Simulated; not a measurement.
## C2H5B2N, SMILES BNBC#C: energies of removing a hydrogen, step by step

With the DFT code, driven from Python.

Interactive session:
```pycon
>>> import dft as az
>>> BASIS_SET = 'def2-SVP'
>>> FUNCTIONAL = 'pbe0'
>>> DISPERSION = 'd3bj'
>>> def energy_of(molecule, charge=0, unpaired=0):
...     calc = (
...         molecule.calculation()
...         .basis(gaussian=BASIS_SET)
...         .functional(FUNCTIONAL, dispersion=DISPERSION)
...     )
...     if charge:
...         calc = calc.charge(charge)
...     if unpaired:
...         calc = calc.spin('collinear', total=unpaired)
...     return calc.run(threads=1, backend='cpu').report['free_energy_ev']
...
>>> def without(molecule, index):
...     rest = az.Crystal.molecule()
...     for i, site in enumerate(molecule.cartesian_sites):
...         if i != index:
...             rest = rest.atom(site.symbol, site.position_ang)
...     return rest
...
>>> geometry_ang = [
...     ('B', (-1.48, 1.0034, -0.1738)),
...     ('N', (-1.0909, -0.4281, -0.5243)),
...     ('B', (0.0691, -0.8291, 0.3801)),
...     ('C', (1.5063, -0.4146, 0.0283)),
...     ('C', (2.633, -0.0882, -0.2479)),
...     ('H', (-0.7518, 1.8982, -0.433)),
...     ('H', (-2.4872, 1.2242, 0.405)),
...     ('H', (-1.9018, -1.0288, -0.2532)),
...     ('H', (-0.1191, -1.5355, 1.3095)),
...     ('H', (3.6224, 0.1986, -0.4906)),
... ]
>>> system = az.Crystal.molecule()
>>> for symbol, xyz in geometry_ang:
...     system = system.atom(symbol, xyz)
...
>>> whole = energy_of(system, 0)
>>> hydrogen = energy_of(az.Crystal.molecule().atom('H', (0, 0, 0)), 0, 1)
>>> print(f'E(molecule) = {whole:.5f} eV, E(H) = {hydrogen:.5f} eV')
E(molecule) = -4986.70858 eV, E(H) = -13.61361 eV
>>> for index in [6, 7, 8]:
...     radical = energy_of(without(system, index), 0, 1)
...     print(f'H{index}: homolysis {(radical + hydrogen - whole):.3f} eV')
...     anion = energy_of(without(system, index), -1)
...     print(f'H{index}: loss of a proton {(anion - whole):.3f} eV')
...
H6: homolysis 4.533 eV
H6: loss of a proton 18.076 eV
H7: homolysis 4.438 eV
H7: loss of a proton 16.820 eV
H8: homolysis 4.514 eV
H8: loss of a proton 18.009 eV
```

Reading the output:
- Total energies depend on the basis set; only differences at equal settings carry meaning.
- The geometry is a force-field or estimated start, not a minimum of this method, and the basis set is short of its limit. All parts are taken at fixed geometry, without zero-point energy.
- Anions want diffuse functions, which this basis lacks.
- Run time: 22 s on 1 thread of Arm Neoverse V1, with other jobs on the host, peak memory 0.24 GiB.
